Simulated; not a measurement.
# Sr3Al2O: from a guess to a relaxed structure, part 2 of 4

The task: take a trial cell of Sr3Al2O to zero force and stress.

DFT PBE, scalar-relativistic, plane waves, PAW. The steps go on from the part before.

### 4 Coarse relaxation

Input file input.yaml:

```yaml
crystal:
  lattice:
    - [4.6424796, 0.0, 0.0]
    - [0.0, 4.6424796, 0.0]
    - [0.0, 0.0, 6.74835343]
  atoms:
    - { symbol: Sr, position: [0.5, 0.5, 0.5] }
    - { symbol: Sr, position: [0.0, 0.0, 0.0] }
    - { symbol: Sr, position: [0.0, 0.0, 0.5] }
    - { symbol: Al, position: [0.0, 0.5, 0.5] }
    - { symbol: Al, position: [0.5, 0.0, 0.5] }
    - { symbol: O, position: [0.5, 0.5, 0.0] }
basis:
  ecutwfc: 420
kpoints:
  mp_grid: { grid: [4, 4, 4] }
hamiltonian:
  xc: pbe
scf:
  occupations: { method: gaussian, width: 0.1 }
  lower_state_search: "off"
output:
  forces: true
  stress: true
  eigenvalues: true
relax:
  adjacent_minimum: "off"
  f_tol: 0.04
  max_steps: 70
  cell: { stress_tol: 0.4 }
```

Command:

```bash
dft run input.yaml --threads 1 --pin off --max-ram 2560MiB --backend cpu --events-out ev --progress --plain --runs-dir out
```

What it wrote:

```text
Warning: RAYON_NUM_THREADS=1 ignored (pool sized by the plan → 1); use --threads N
Engine: dft, x86_64-unknown-linux-gnu
Pseudopotentials: kind: paw
Pseudopotential: Sr, paw, valence charge 10, recommended cutoff 420 eV (normal), Sr.paw
Pseudopotential: Al, paw, valence charge 3, recommended cutoff 420 eV (normal), Al.paw
Pseudopotential: O, paw, valence charge 6, recommended cutoff 420 eV (normal), O.paw
Functional definition: PBE
  parameter kappa = 0.804
  parameter beta = 0.06672455060314922
  exchange = pbe_x(kappa = kappa, mu = beta*pi^2/3)
  correlation = pbe_c(beta = beta)
Crystal: 6 atoms, lattice volume = 145.445 Å³
Basis set: ecut = 420 eV, 2831 PW (Γ), exchange–correlation on 64×64×96 points (8 copies of the dense FFT grid, shifted against one another)
Bands: 27, of which v1, the nominal top of the filled ones, is band 21 counted from 1 (20 counted from 0)
Symmetry: 16 space group operations
Space group: P4/mmm (ITA 123), of the structure as read, at distance tolerance 5.3e-5 Å
k-points: 18 of 64
Non-local potential: Sr, projectors of the file, l = 0: 3, l = 1: 2, l = 2: 2
Non-local potential: Al, projectors of the file, l = 0: 2, l = 1: 2, l = 2: 1
Non-local potential: O, projectors of the file, l = 0: 2, l = 1: 2, l = 2: 1
PAW form: soft (Blöchl's): semilocal exchange-correlation on the pseudo side does not see the compensation charge
PAW one-centre angular grid: Sr, 110 points (default); XC on 64 Gauss nodes
PAW one-centre angular grid: Al, 110 points (default); XC on 64 Gauss nodes
PAW one-centre angular grid: O, 110 points (default); XC on 64 Gauss nodes
Initial density: superposition of atomic densities (neutral atoms: chi_scale 0, normalization atom), corrected by the library's trained network
Initial wavefunctions: pseudopotential atomic-orbital guess
Functional: x = pbe(κ = 0.804, μ = 0.2195149727645171), c = pbe(β = 0.06672455060314922)
SCF iter   1: F=—  HF=-12258.258635 eV  |F-HF|=—  |Δ(HF+E_count)|=         —  Δρ=1.05e-2  dr2=2.80e-1  ethr=1.77e-3  ⟨swp⟩=10.8  Hψ=3361  notcnv=0  defer=1
preconditioner: auto → Kerker (q_TF=auto, 2.218 Å⁻¹)  [metal: Δε(μ)=0.061 eV  Ē_g=3.406 eV  σ=0.100 eV  W_gap=0.31  n_scr=28 (ndim 8)  ℏωp=12.3 eV  f_vac=0.006  D(μ)=3.52/eV (n_scr^D=20)]
SCF iter   2: F=—  HF=-12258.234577 eV  |F-HF|=—  |Δ(HF+E_count)|=   2.41e-2  Δρ=6.00e-3  dr2=9.68e-2  ethr=6.66e-4  ⟨swp⟩=1.0  Hψ=630  notcnv=0
SCF iter   3: F=—  HF=-12258.219350 eV  |F-HF|=—  |Δ(HF+E_count)|=   1.52e-2  Δρ=1.26e-3  dr2=5.90e-3  ethr=2.30e-4  ⟨swp⟩=2.1  Hψ=619  notcnv=0
SCF iter   4: F=—  HF=-12258.219298 eV  |F-HF|=—  |Δ(HF+E_count)|=   5.13e-5  Δρ=5.57e-4  dr2=6.98e-4  ethr=1.41e-5  ⟨swp⟩=2.6  Hψ=714  notcnv=0
SCF iter   5: F=—  HF=-12258.219492 eV  |F-HF|=—  |Δ(HF+E_count)|=   1.94e-4  Δρ=1.49e-4  dr2=8.32e-5  ethr=1.66e-6  ⟨swp⟩=2.2  Hψ=663  notcnv=0
SCF iter   6: F=—  HF=-12258.219338 eV  |F-HF|=—  |Δ(HF+E_count)|=   1.54e-4  Δρ=4.82e-5  dr2=6.99e-6  ethr=1.98e-7  ⟨swp⟩=2.2  Hψ=643  notcnv=0  defer=4
SCF iter   7: F=—  HF=-12258.219339 eV  |F-HF|=—  |Δ(HF+E_count)|=   8.48e-7  Δρ=1.79e-5  dr2=1.67e-6  ethr=1.67e-8  ⟨swp⟩=2.1  Hψ=648  notcnv=0  defer=4
SCF iter   8: F=—  HF=-12258.219339 eV  |F-HF|=—  |Δ(HF+E_count)|=   2.90e-8  Δρ=6.06e-6  dr2=1.33e-7  ethr=3.97e-9  ⟨swp⟩=2.1  Hψ=583  notcnv=0  defer=5
SCF iter   9: F=-12258.219339 eV  HF=-12258.219339 eV  |F-HF|=8.38e-9  |Δ(HF+E_count)|=   1.95e-8  Δρ=2.61e-6  dr2=1.40e-8  ethr=2.38e-10  ⟨swp⟩=11.9  Hψ=2580  notcnv=0
SCF 1 converged in 9 iterations: F = -12258.219339 eV  dr2 = 1.40e-8
relax step   1: F+E_penalty+E_count = -12258.21933925 eV  Δ(F+E_penalty+E_count) = +0.000e0 eV  max|allowed force component| = 1.353e-28 eV/Å  Δτ_max = 0.0000 Å  P = +27.805 GPa  Ω = 145.445 Å³  (9 SCF iters, dr2 threshold 1.00e-7 eV, accepted)
Crystal: 6 atoms, lattice volume = 159.680 Å³
Basis set: ecut = 420 eV, 3123 PW (Γ), exchange–correlation on 64×64×96 points (8 copies of the dense FFT grid, shifted against one another)
Initial density: handed on by an earlier stage of this run
Initial wavefunctions: those handed on with the density
SCF iter   1: F=—  HF=-12261.808805 eV  |F-HF|=—  |Δ(HF+E_count)|=         —  Δρ=2.98e-2  dr2=3.44e0  ethr=3.10e-3  ⟨swp⟩=9.3  Hψ=2636  notcnv=0
preconditioner: auto → Kerker (q_TF=auto, 2.184 Å⁻¹)  [metal: Δε(μ)=0.004 eV  Ē_g=3.344 eV  σ=0.100 eV  W_gap=0.03  n_scr=28 (ndim 8)  ℏωp=11.8 eV  f_vac=0.005  D(μ)=9.82/eV (n_scr^D=98)]
SCF iter   2: F=—  HF=-12261.507310 eV  |F-HF|=—  |Δ(HF+E_count)|=   3.01e-1  Δρ=7.72e-3  dr2=2.20e-1  ethr=3.10e-3  ⟨swp⟩=1.9  Hψ=698  notcnv=0  defer=7
SCF iter   3: F=—  HF=-12261.473464 eV  |F-HF|=—  |Δ(HF+E_count)|=   3.38e-2  Δρ=4.45e-3  dr2=7.17e-2  ethr=5.25e-4  ⟨swp⟩=1.8  Hψ=502  notcnv=0  defer=18
SCF iter   4: F=—  HF=-12261.457213 eV  |F-HF|=—  |Δ(HF+E_count)|=   1.63e-2  Δρ=1.22e-3  dr2=9.57e-3  ethr=1.71e-4  ⟨swp⟩=2.1  Hψ=570  notcnv=0  defer=18
SCF iter   5: F=—  HF=-12261.455297 eV  |F-HF|=—  |Δ(HF+E_count)|=   1.92e-3  Δρ=4.49e-4  dr2=5.38e-4  ethr=2.28e-5  ⟨swp⟩=2.0  Hψ=582  notcnv=0  defer=18
SCF iter   6: F=—  HF=-12261.455248 eV  |F-HF|=—  |Δ(HF+E_count)|=   4.92e-5  Δρ=1.67e-4  dr2=1.00e-4  ethr=1.28e-6  ⟨swp⟩=2.2  Hψ=613  notcnv=0  defer=21
SCF iter   7: F=—  HF=-12261.455265 eV  |F-HF|=—  |Δ(HF+E_count)|=   1.77e-5  Δρ=7.30e-5  dr2=1.14e-5  ethr=2.39e-7  ⟨swp⟩=2.4  Hψ=698  notcnv=0  defer=21
SCF iter   8: F=—  HF=-12261.455268 eV  |F-HF|=—  |Δ(HF+E_count)|=   2.87e-6  Δρ=3.39e-5  dr2=2.48e-6  ethr=2.72e-8  ⟨swp⟩=2.0  Hψ=652  notcnv=0  defer=21
SCF iter   9: F=-12261.455269 eV  HF=-12261.455269 eV  |F-HF|=5.54e-9  |Δ(HF+E_count)|=   3.88e-7  Δρ=6.54e-6  dr2=9.40e-8  ethr=1.43e-9  ⟨swp⟩=11.6  Hψ=2375  notcnv=0
SCF 2 converged in 9 iterations: F = -12261.455269 eV  dr2 = 9.40e-8
relax step   2: F+E_penalty+E_count = -12261.45526851 eV  Δ(F+E_penalty+E_count) = -3.236e0 eV  max|allowed force component| = 1.636e-28 eV/Å  Δτ_max = 0.0000 Å  P = +19.570 GPa  Ω = 159.680 Å³  energy of the carried Pulay correction = -8.534e-3 eV  (9 SCF iters, dr2 threshold 6.00e-7 eV, accepted)
Crystal: 6 atoms, lattice volume = 174.045 Å³
Basis set: ecut = 420 eV, 3375 PW (Γ), exchange–correlation on 64×64×96 points (8 copies of the dense FFT grid, shifted against one another)
SCF iter   1: F=—  HF=-12264.313351 eV  |F-HF|=—  |Δ(HF+E_count)|=         —  Δρ=3.27e-2  dr2=4.74e0  ethr=3.10e-3  ⟨swp⟩=9.3  Hψ=2594  notcnv=0
preconditioner: auto → Kerker (q_TF=auto, 2.153 Å⁻¹)  [metal: Δε(μ)=0.035 eV  Ē_g=3.213 eV  σ=0.100 eV  W_gap=0.19  n_scr=28 (ndim 8)  ℏωp=11.3 eV  f_vac=0.009  D(μ)=6.00/eV (n_scr^D=40)]
SCF iter   2: F=—  HF=-12263.887666 eV  |F-HF|=—  |Δ(HF+E_count)|=   4.26e-1  Δρ=1.08e-2  dr2=3.11e-1  ethr=3.10e-3  ⟨swp⟩=2.2  Hψ=756  notcnv=0  defer=5
SCF iter   3: F=—  HF=-12263.842840 eV  |F-HF|=—  |Δ(HF+E_count)|=   4.48e-2  Δρ=5.58e-3  dr2=1.15e-1  ethr=7.41e-4  ⟨swp⟩=2.1  Hψ=644  notcnv=0  defer=14
SCF iter   4: F=—  HF=-12263.817193 eV  |F-HF|=—  |Δ(HF+E_count)|=   2.56e-2  Δρ=1.87e-3  dr2=1.18e-2  ethr=2.74e-4  ⟨swp⟩=2.2  Hψ=629  notcnv=0  defer=15
SCF iter   5: F=—  HF=-12263.815808 eV  |F-HF|=—  |Δ(HF+E_count)|=   1.39e-3  Δρ=1.74e-3  dr2=8.87e-3  ethr=2.80e-5  ⟨swp⟩=2.0  Hψ=622  notcnv=0  defer=15
SCF iter   6: F=—  HF=-12263.815572 eV  |F-HF|=—  |Δ(HF+E_count)|=   2.37e-4  Δρ=4.89e-4  dr2=9.71e-4  ethr=2.11e-5  ⟨swp⟩=1.8  Hψ=501  notcnv=0  defer=15
SCF iter   7: F=—  HF=-12263.815561 eV  |F-HF|=—  |Δ(HF+E_count)|=   1.02e-5  Δρ=1.46e-4  dr2=9.54e-5  ethr=2.31e-6  ⟨swp⟩=1.3  Hψ=481  notcnv=0  defer=15
SCF iter   8: F=—  HF=-12263.815976 eV  |F-HF|=—  |Δ(HF+E_count)|=   4.14e-4  Δρ=3.87e-5  dr2=4.68e-6  ethr=2.27e-7  ⟨swp⟩=1.9  Hψ=554  notcnv=0  defer=15
SCF iter   9: F=-12263.815977 eV  HF=-12263.815977 eV  |F-HF|=9.94e-8  |Δ(HF+E_count)|=   1.59e-6  Δρ=1.34e-5  dr2=3.73e-7  ethr=1.43e-9  ⟨swp⟩=9.9  Hψ=2807  notcnv=0
SCF 3 converged in 9 iterations: F = -12263.815977 eV  dr2 = 3.73e-7
relax step   3: F+E_penalty+E_count = -12263.81597701 eV  Δ(F+E_penalty+E_count) = -2.361e0 eV  max|allowed force component| = 1.200e-29 eV/Å  Δτ_max = 0.0000 Å  P = +12.763 GPa  Ω = 174.045 Å³  energy of the carried Pulay correction = -1.640e-2 eV  (9 SCF iters, dr2 threshold 6.00e-7 eV, accepted)
[... from here on, the SCF cycles and remarks between the steps are left out ...]
relax step   4: F+E_penalty+E_count = -12265.45846804 eV  Δ(F+E_penalty+E_count) = -1.642e0 eV  max|allowed force component| = 1.160e-29 eV/Å  Δτ_max = 0.0000 Å  P = +8.516 GPa  Ω = 188.123 Å³  energy of the carried Pulay correction = -2.349e-2 eV  (10 SCF iters, dr2 threshold 6.00e-7 eV, accepted)
relax step   5: F+E_penalty+E_count = -12266.58214950 eV  Δ(F+E_penalty+E_count) = -1.124e0 eV  max|allowed force component| = 7.724e-30 eV/Å  Δτ_max = 0.0000 Å  P = +4.441 GPa  Ω = 201.455 Å³  energy of the carried Pulay correction = -2.972e-2 eV  (10 SCF iters, dr2 threshold 6.00e-7 eV, accepted)
relax step   6: F+E_penalty+E_count = -12267.23602537 eV  Δ(F+E_penalty+E_count) = -6.539e-1 eV  max|allowed force component| = 4.832e-30 eV/Å  Δτ_max = 0.0000 Å  P = +1.506 GPa  Ω = 209.354 Å³  energy of the carried Pulay correction = -3.331e-2 eV  (8 SCF iters, dr2 threshold 6.00e-7 eV, accepted)
relax step   7: F+E_penalty+E_count = -12267.45867805 eV  Δ(F+E_penalty+E_count) = -2.227e-1 eV  max|allowed force component| = 2.071e-30 eV/Å  Δτ_max = 0.0000 Å  P = +0.355 GPa  Ω = 207.636 Å³  energy of the carried Pulay correction = -3.276e-2 eV  (6 SCF iters, dr2 threshold 6.00e-7 eV, accepted)
relax step   8: F+E_penalty+E_count = -12267.48491921 eV  Δ(F+E_penalty+E_count) = -2.624e-2 eV  max|allowed force component| = 1.581e-29 eV/Å  Δτ_max = 0.0000 Å  P = +0.087 GPa  Ω = 203.099 Å³  energy of the carried Pulay correction = -3.092e-2 eV  (7 SCF iters, dr2 threshold 6.00e-7 eV, accepted)
relax step   9: F+E_penalty+E_count = -12267.48741247 eV  Δ(F+E_penalty+E_count) = -2.493e-3 eV  max|allowed force component| = 8.480e-30 eV/Å  Δτ_max = 0.0000 Å  P = -0.083 GPa  Ω = 205.994 Å³  energy of the carried Pulay correction = -3.214e-2 eV  (7 SCF iters, dr2 threshold 5.11e-7 eV, accepted)
relax step  10: F+E_penalty+E_count = -12268.14400359 eV  Δ(F+E_penalty+E_count) = -6.566e-1 eV  max|allowed force component| = 2.695e-30 eV/Å  Δτ_max = 0.0000 Å  P = +2.449 GPa  Ω = 205.994 Å³  stress off target by 3.48e0 GPa  SCF on the basis re-selected at this cell (its energy is not comparable with the rows above)  (9 SCF iters)
relax step  11: F+E_penalty+E_count = -12268.30687212 eV  Δ(F+E_penalty+E_count) = -1.629e-1 eV  max|allowed force component| = 2.340e-29 eV/Å  Δτ_max = 0.0000 Å  P = +1.187 GPa  Ω = 218.194 Å³  energy of the carried Pulay correction = -6.426e-3 eV  (9 SCF iters, dr2 threshold 6.00e-7 eV, accepted)
relax step  12: F+E_penalty+E_count = -12268.34730861 eV  Δ(F+E_penalty+E_count) = -4.044e-2 eV  max|allowed force component| = 4.273e-31 eV/Å  Δτ_max = 0.0000 Å  P = -0.334 GPa  Ω = 237.383 Å³  energy of the carried Pulay correction = -2.270e-2 eV  (8 SCF iters, dr2 threshold 6.00e-7 eV, accepted)
relax step  13: F+E_penalty+E_count = -12268.35869007 eV  Δ(F+E_penalty+E_count) = -1.138e-2 eV  max|allowed force component| = 1.052e-30 eV/Å  Δτ_max = 0.0000 Å  P = -0.014 GPa  Ω = 233.298 Å³  energy of the carried Pulay correction = -1.900e-2 eV  (7 SCF iters, dr2 threshold 6.00e-7 eV, accepted)
Basis set: ecut = 420 eV, 4615 PW (Γ), exchange–correlation on 90×90×80 points (8 copies of the dense FFT grid, shifted against one another)
iter 1 solved again at ethr=2.02e-5 eV; its pass at ethr=3.10e-3 eV (dr2=8.50e-3 eV) is discarded
SCF iter   1: F=—  HF=-12268.380154 eV  |F-HF|=—  |Δ(HF+E_count)|=         —  Δρ=5.72e-4  dr2=4.08e-4  ethr=2.02e-5  ⟨swp⟩=2.4  Hψ=4239  notcnv=0
eigensolver tolerance schedule: the retry pair's looser diagonalisation over-reported the residual by 19.84 of it (diagonalisation noise at 0.15 of the residual, at the tolerance the schedule requests for it); recorded, not acted on — ethr = c·dr2/N_el stays at c = 1.0e-1
preconditioner: auto → Kerker (q_TF=auto, 2.050 Å⁻¹)  [metal: Δε(μ)=0.015 eV  Ē_g=2.646 eV  σ=0.100 eV  W_gap=0.08  n_scr=30 (ndim 8)  ℏωp=9.7 eV  f_vac=0.005  D(μ)=9.33/eV (n_scr^D=80)]
SCF iter   2: F=—  HF=-12268.380466 eV  |F-HF|=—  |Δ(HF+E_count)|=   3.12e-4  Δρ=2.49e-4  dr2=5.35e-5  ethr=9.71e-7  ⟨swp⟩=2.2  Hψ=606  notcnv=0
SCF iter   3: F=—  HF=-12268.380531 eV  |F-HF|=—  |Δ(HF+E_count)|=   6.55e-5  Δρ=3.08e-5  dr2=7.48e-7  ethr=1.27e-7  ⟨swp⟩=2.0  Hψ=638  notcnv=0
SCF iter   4: F=—  HF=-12268.380452 eV  |F-HF|=—  |Δ(HF+E_count)|=   7.96e-5  Δρ=3.84e-6  dr2=6.66e-8  ethr=1.78e-9  ⟨swp⟩=2.1  Hψ=861  notcnv=0
SCF iter   5: F=—  HF=-12268.380452 eV  |F-HF|=—  |Δ(HF+E_count)|=   1.97e-8  Δρ=1.64e-6  dr2=1.31e-8  ethr=1.59e-10  ⟨swp⟩=2.0  Hψ=654  notcnv=0
SCF iter   6: F=-12268.380452 eV  HF=-12268.380452 eV  |F-HF|=3.57e-10  |Δ(HF+E_count)|=   2.48e-9  Δρ=6.30e-7  dr2=1.85e-9  ethr=9.14e-12  ⟨swp⟩=7.1  Hψ=2286  notcnv=0
SCF 14 converged in 6 iterations: F = -12268.380452 eV  dr2 = 1.85e-9
relax step  14: F+E_penalty+E_count = -12268.38045174 eV  Δ(F+E_penalty+E_count) = -2.176e-2 eV  max|allowed force component| = 5.949e-30 eV/Å  Δτ_max = 0.0000 Å  P = +0.033 GPa  Ω = 233.298 Å³  stress off target by 3.74e-2 GPa  SCF on the basis re-selected at this cell (its energy is not comparable with the rows above)  (6 SCF iters)
basis re-selected at this cell: Δ(F+E_penalty+E_count) = -2.176e-2 eV, ΔP = +0.047 GPa vs the last step (what re-selecting the basis moved, of the pressure what is left beyond the Pulay correction that the steps carried, after the strain that the cell walked since its last selection, with what the two solves' SCF thresholds leave and, on support functions, any second-order correction that the steps lacked; it is no measure of the basis error at this ecutwfc). The dense FFT grid was sized anew with the basis: this SCF ran on 45×45×40 points, the steps before it on 40×40×40, so part of this shift can come from that change (see relax.cell in the input reference). This SCF's stress stands 3.74e-2 GPa from its target on what of the cell is left free (relax.cell.stress_tol is 4.00e-1 GPa) and its largest allowed force component is 5.95e-30 eV/Å (relax.f_tol is 4.00e-2 eV/Å): within both
SCF converged after 6 iterations
Free energy (F): -12268.380452 eV
Harris-Foulkes:  -12268.380452 eV  (|F-HF|=3.57e-10)
Internal energy: -12268.333872 eV  (E = F + TS)
E sigma→0 (E₀):  -12268.357162 eV
Entropy (-TS):   -0.046580 eV (-7.763 meV/atom)
Fermi energy:    3.499081 eV
--- Per-component energies (eV) ---
  E_band       = -448.085502
  E_kinetic    = 939.196989
  E_local      = -3051.752910  (includes V_loc(G=0)·N_el)
  E_nonlocal   = 677.175272
  E_hartree    = 887.475833
  E_xc         = -663.542357
  E_vxc        = -625.117900  (∫ρ·V_xc dr)
  E_paw        = -9174.926542  (= ΣΔE_a)
  E_vpaw       = -162.539843  (= ΣTr[D̂ρ^β])
  E_aug_tail   = 0.002262  (compensation charges beyond the density's cutoff)
  E_ewald      = -1881.962419
  E_smearing   = -0.046580  (= −TS)
  E_closure    = 0.000000  (closes the sum)
  Σ components = -12268.380452   (vs F -12268.380452, Δ=0.00e0)
--- Forces (eV/Å), atoms counted from 1 ---
  atom   1  Sr    -0.00000000     0.00000000     0.00000000
  atom   2  Sr    -0.00000000     0.00000000     0.00000000
  atom   3  Sr     0.00000000     0.00000000     0.00000000
  atom   4  Al     0.00000000     0.00000000     0.00000000
  atom   5  Al     0.00000000     0.00000000     0.00000000
  atom   6  O      0.00000000     0.00000000     0.00000000
  max |Σ_I F_I| component: 2.17e-30 eV/Å
--- Stress (GPa, compression-positive) ---
        0.031036       0.000000       0.000000
        0.000000       0.031036       0.000000
        0.000000       0.000000       0.037418
  P = ⅓ Tr σ = 0.0332 GPa (0.332 kbar)
--- Band table (eV; the first three rows and the last of 18) ---
  k-point 0: bands = ["-33.5866", "-32.2059", "-31.4724", "-16.4561", "-15.4636", "-15.4636", "-14.1928", "-14.1928", "-13.9361", "-13.6188", "-13.6188", "-13.2747", "-11.5222", "-1.7611", "-0.5987", "2.7176", "2.7176", "2.7464", "3.2375", "3.6937", "3.6937", "3.7900", "3.7900", "4.2356", "4.3976", "5.1623", "5.3731"]
  k-point 1: bands = ["-33.5782", "-32.2187", "-31.4724", "-16.2068", "-15.4542", "-15.4542", "-14.2755", "-14.2062", "-14.2062", "-13.6187", "-13.6187", "-13.3116", "-11.4651", "-1.6989", "-0.5606", "2.5427", "2.7538", "2.7538", "3.0681", "3.4113", "3.4113", "4.3784", "4.3784", "4.4590", "4.5057", "4.5889", "5.6723"]
  k-point 2: bands = ["-33.5696", "-32.2316", "-31.4724", "-15.8273", "-15.4447", "-15.4447", "-14.7422", "-14.2198", "-14.2198", "-13.6185", "-13.6185", "-13.3464", "-11.4098", "-1.6364", "-0.5207", "2.4962", "2.5266", "2.8024", "2.8024", "3.2772", "3.2772", "4.1770", "4.6381", "5.0958", "5.0958", "5.5056", "5.5056"]
  k-point 17: bands = ["-33.5695", "-32.2315", "-31.4723", "-15.8271", "-15.4453", "-15.4453", "-14.7420", "-14.2268", "-14.2268", "-13.6212", "-13.6212", "-13.3461", "-11.4094", "-0.3823", "-0.3823", "1.7000", "1.7773", "2.3876", "2.3876", "2.8092", "3.8405", "3.8405", "3.8889", "4.2852", "4.4000", "5.7673", "5.9089"]
--- Relaxed structure (12 steps of the walk, 12 accepted, 2 SCFs on fresh bases) ---
  F+E_penalty+E_count = -12268.38045174 eV   max|allowed force component| = 5.949e-30 eV/Å   (the final SCF, on the basis selected at the relaxed cell)
  cell:  # Å, volume = 233.2981 Å³
    - [6.288770253766904, -2.040198668466701e-33, 0.0]
    - [-3.4003311141111685e-33, 6.288770253766904, 0.0]
    - [0.0, 0.0, 5.899019152166558]
  atoms:
    - { symbol: Sr, position: [0.5, 0.5, 0.5] }
    - { symbol: Sr, position: [2.0021620075709818e-34, -7.226209725505272e-35, 0.0] }
    - { symbol: Sr, position: [-1.0860151166470643e-34, -5.239318028468523e-35, 0.5] }
    - { symbol: Al, position: [-1.0186755159299852e-34, 0.5, 0.5] }
    - { symbol: Al, position: [0.5, -5.138416239087977e-35, 0.5] }
    - { symbol: O, position: [0.5, 0.5, 0.0] }
```

Wall time 2.8 min (1 thread of Intel Xeon at 2.50GHz (Skylake/Cascade Lake), shared host); peak memory 0.49 GiB.

Relaxation path:

| step | E - E(step 1) (eV/cell) | largest force component (eV/Å) | pressure (GPa) | volume (Å³) |
| --- | --- | --- | --- | --- |
| 1 | 0.0000 | 0.0000 | 27.81 | 145.44 |
| 2 | -3.2359 | 0.0000 | 19.57 | 159.68 |
| 3 | -5.5966 | 0.0000 | 12.76 | 174.04 |
| 4 | -7.2391 | 0.0000 | 8.52 | 188.12 |
| 5 | -8.3628 | 0.0000 | 4.44 | 201.46 |
| 6 | -9.0167 | 0.0000 | 1.51 | 209.35 |
| 7 | -9.2393 | 0.0000 | 0.35 | 207.64 |
| 8 | -9.2656 | 0.0000 | 0.09 | 203.10 |
| 9 | -9.2681 | 0.0000 | -0.08 | 205.99 |
| 10 | -9.9247 | 0.0000 | 2.45 | 205.99 |
| 11 | -10.0875 | 0.0000 | 1.19 | 218.19 |
| 12 | -10.1280 | 0.0000 | -0.33 | 237.38 |
| 13 | -10.1394 | 0.0000 | -0.01 | 233.30 |
| 14 | -10.1611 | 0.0000 | 0.03 | 233.30 |

Step 1 is the start. Steps 10, 14 each repeat the geometry before them on a plane-wave basis chosen anew, so the energy can jump there without any move.

|  | before | after | change |
| --- | --- | --- | --- |
| a (Å) | 4.642 | 6.289 | +35.5 % |
| b (Å) | 4.642 | 6.289 | +35.5 % |
| c (Å) | 6.748 | 5.899 | -12.6 % |
| volume (Å³/atom) | 24.24 | 38.88 | +60.4 % |
| shortest distance (Å) | 2.321 | 2.950 | +27.1 % |
| space group (0.01 Å) | P4/mmm | P4/mmm | same |

The run keeps the 16 symmetry operations of the start, so it could not have lowered the symmetry.

### 5 Spin check on a coarse mesh

Input file input.yaml:

```yaml
crystal:
  lattice:
    - [6.2887702538, 0.0, 0.0]
    - [0.0, 6.2887702538, 0.0]
    - [0.0, 0.0, 5.8990191522]
  atoms:
    - { symbol: Sr, position: [0.5, 0.5, 0.5] }
    - { symbol: Sr, position: [0.0, 0.0, 0.0] }
    - { symbol: Sr, position: [0.0, 0.0, 0.5] }
    - { symbol: Al, position: [0.0, 0.5, 0.5] }
    - { symbol: Al, position: [0.5, 0.0, 0.5] }
    - { symbol: O, position: [0.5, 0.5, 0.0], spin: 1.0 }
basis:
  ecutwfc: 420
kpoints:
  mp_grid: { grid: [4, 4, 4] }
hamiltonian:
  xc: pbe
scf:
  occupations: { method: gaussian, width: 0.1 }
  lower_state_search: "off"
output:
  forces: true
  stress: true
  eigenvalues: true
  populations: true
magnetization:
  spin_polarized: true
```

Command:

```bash
dft run input.yaml --threads 1 --pin off --max-ram 2560MiB --backend cpu --events-out ev --progress --plain --runs-dir out
```

What it wrote, cut to the lines that bear on the results:

```text
[...]
SCF converged after 33 iterations
an eigenvalue changed by more than its tolerance at an iteration that met the thresholds in force, so the SCF went on 2 times, its first undamped step at iteration 31: the last check found none over its tolerance
Magnetization: 1.2529 μB (21.6264 up, 20.3736 down)
Absolute magnetization: 1.3958 μB (∫|ρ↑−ρ↓|, with the PAW one-centre terms)
[...]
        0.000000       0.100633       0.000000
        0.000000       0.000000       0.576376
  P = ⅓ Tr σ = 0.2592 GPa (2.592 kbar)
--- Band table (eV; the first three rows and the last of 36) ---
[...]
--- Löwdin populations: 6 sites ---
  site symbol       q [e]    m [muB]
     0     Sr      8.3770    -0.0082
     1     Sr      8.4471    -0.0009
     2     Sr      8.5247     0.0111
     3     Al      4.2499     0.1584
     4     Al      4.2499     0.1584
     5      O      6.8275     0.7917
  spilling = 0.031522 (of n_electrons = 42.000000)
```

Run time: 1.7 min. Hardware: 1 thread of Intel Xeon at 2.50GHz (Skylake/Cascade Lake), shared host; peak memory 0.57 GiB.

By site:

```
atom  moment in the atom's sphere (μB)  Löwdin electrons
 Sr1                              0.00              8.38
 Sr2                              0.04              8.45
 Sr3                              0.06              8.52
 Al4                              0.06              4.25
 Al5                              0.06              4.25
  O6                              0.76              6.83
```

The Löwdin counts miss 1.32 of the 42 electrons, which the atomic orbitals do not span, so they are no charges.

The same cell is solved with trial moments on O. The largest site moment that stays is 0.76 μB and the cell's total 1.25 μB. The workflow keeps spin only above 0.25 μB on a site, so spin is kept from here on.

(Part 2 of 4 ends here.)
